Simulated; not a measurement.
# Ti5Ge3: the cost of one run

Method: DFT, PBE, plane-wave PAW, default files, scalar-relativistic, frozen cores.

## (1) Starting point

It takes space group P6_3/mcm (No. 193, hexagonal). The conventional cell has a = 7.537 Å, b = 7.537 Å, c = 5.223 Å, α = 90.00°, β = 90.00°, γ = 120.00°. Ti (site symmetry 32) is surrounded by 2 Ti at 2.61 Å and 6 Ge at 2.65 Å. Ti (site symmetry m2m) is surrounded by 5 Ge at 2.62 to 2.91 Å and 10 Ti at 3.00 to 3.25 Å. Around Ge (site symmetry m2m) lie 9 Ti at 2.62 to 2.91 Å.

Coordinates:

```cif
data_structure
_symmetry_space_group_name_H-M 'P 1'
_symmetry_Int_Tables_number 1
_cell_length_a 7.5370
_cell_length_b 7.5370
_cell_length_c 5.2230
_cell_angle_alpha 90.000
_cell_angle_beta 90.000
_cell_angle_gamma 120.000
_cell_volume 256.95
loop_
_atom_site_label
_atom_site_type_symbol
_atom_site_fract_x
_atom_site_fract_y
_atom_site_fract_z
_atom_site_occupancy
Ti1 Ti 0.33333 0.66667 0.00000 1
Ti2 Ti 0.66667 0.33333 0.50000 1
Ti3 Ti 0.66667 0.33333 0.00000 1
Ti4 Ti 0.33333 0.66667 0.50000 1
Ti5 Ti 0.23000 0.00000 0.25000 1
Ti6 Ti 0.23000 0.23000 0.75000 1
Ti7 Ti 0.00000 0.23000 0.25000 1
Ti8 Ti 0.77000 0.00000 0.75000 1
Ti9 Ti 0.77000 0.77000 0.25000 1
Ti10 Ti 0.00000 0.77000 0.75000 1
Ge1 Ge 0.60000 0.00000 0.25000 1
Ge2 Ge 0.60000 0.60000 0.75000 1
Ge3 Ge 0.00000 0.60000 0.25000 1
Ge4 Ge 0.40000 0.00000 0.75000 1
Ge5 Ge 0.40000 0.40000 0.25000 1
Ge6 Ge 0.00000 0.40000 0.75000 1
```

The earlier run gave: no gap over 0.1 eV on the mesh, largest force 0.941 eV/Å, pressure 0.9 GPa.

Site by site (atoms counted from 1):

```tsv
site	atoms	first shell	V_zz (10²¹ V/m²)	η	C_Q (MHz)
Ti1	1, 2, 3, 4	2 Ti at 2.61 Å, 6 Ge at 2.65 Å	-2.14	0.00	-12.8 (⁴⁹Ti)
Ti5	5, 6, 7, 8, …	5 Ge at 2.62–2.91 Å, 10 Ti at 3.00–3.25 Å	-3.01	0.11	-18.0 (⁴⁹Ti)
Ge	11, 12, 13, 14, …	9 Ti at 2.62–2.91 Å, 2 Ge at 3.02 Å	8.98	1.00	-42.5 (⁷³Ge)
```

C_Q = eQV_zz/h, which is 24.18 MHz for Q = 1 b and V_zz = 10²¹ V/m²; η = (V_xx − V_yy)/V_zz. Quadrupole moments are those of Pyykkö's year-2017 table.

## (2) Z stretched by -2 %, ions relaxed

input.yaml reads:

```yaml
crystal:
  lattice:
    - [7.5369984982, 0.0, 0.0]
    - [-3.7684992491, 6.5272321677, 0.0]
    - [0.0, 0.0, 5.11854]
  atoms:
    - { symbol: Ti, position: [0.3333333333, 0.6666666667, 0.0] }
    - { symbol: Ti, position: [0.6666666667, 0.3333333333, 0.5] }
    - { symbol: Ti, position: [0.6666666667, 0.3333333333, 0.0] }
    - { symbol: Ti, position: [0.3333333333, 0.6666666667, 0.5] }
    - { symbol: Ti, position: [0.2498484423, 0.0, 0.25] }
    - { symbol: Ti, position: [0.2498484423, 0.2498484423, 0.75] }
    - { symbol: Ti, position: [0.0, 0.2498484423, 0.25] }
    - { symbol: Ti, position: [0.7501515577, 0.0, 0.75] }
    - { symbol: Ti, position: [0.7501515577, 0.7501515577, 0.25] }
    - { symbol: Ti, position: [0.0, 0.7501515577, 0.75] }
    - { symbol: Ge, position: [0.6101554509, 0.0, 0.25] }
    - { symbol: Ge, position: [0.6101554509, 0.6101554509, 0.75] }
    - { symbol: Ge, position: [0.0, 0.6101554509, 0.25] }
    - { symbol: Ge, position: [0.3898445491, 0.0, 0.75] }
    - { symbol: Ge, position: [0.3898445491, 0.3898445491, 0.25] }
    - { symbol: Ge, position: [0.0, 0.3898445491, 0.75] }
kpoints:
  mp_grid: { grid: [6, 6, 7] }
scf:
  occupations: { method: fermi_dirac, width: 0.05 }
hamiltonian:
  xc: pbe
  pseudopotentials: { kind: paw, frozen_core: stored }
output:
  forces: true
  stress: true
  populations: true
  efg: { quadrupole_moments_barn: { Ti: 0.247, Ge: -0.196 } }
  write_density: true
  write_potential: true
  elf: true
  volumetric_format: npy
relax:
  f_tol: 0.02
  max_steps: 60
```

On the command line:

```console
$ dft run input.yaml --threads 4 --pin off --max-ram 8192MiB --backend cpu --events-out ev --progress --plain --runs-dir out
```

**Question.** How long does this run take on 4 threads of Intel Xeon Platinum 8488C (Sapphire Rapids), shared host, and how much memory does it need?

About 42 s, with a peak of 1.5 GiB.
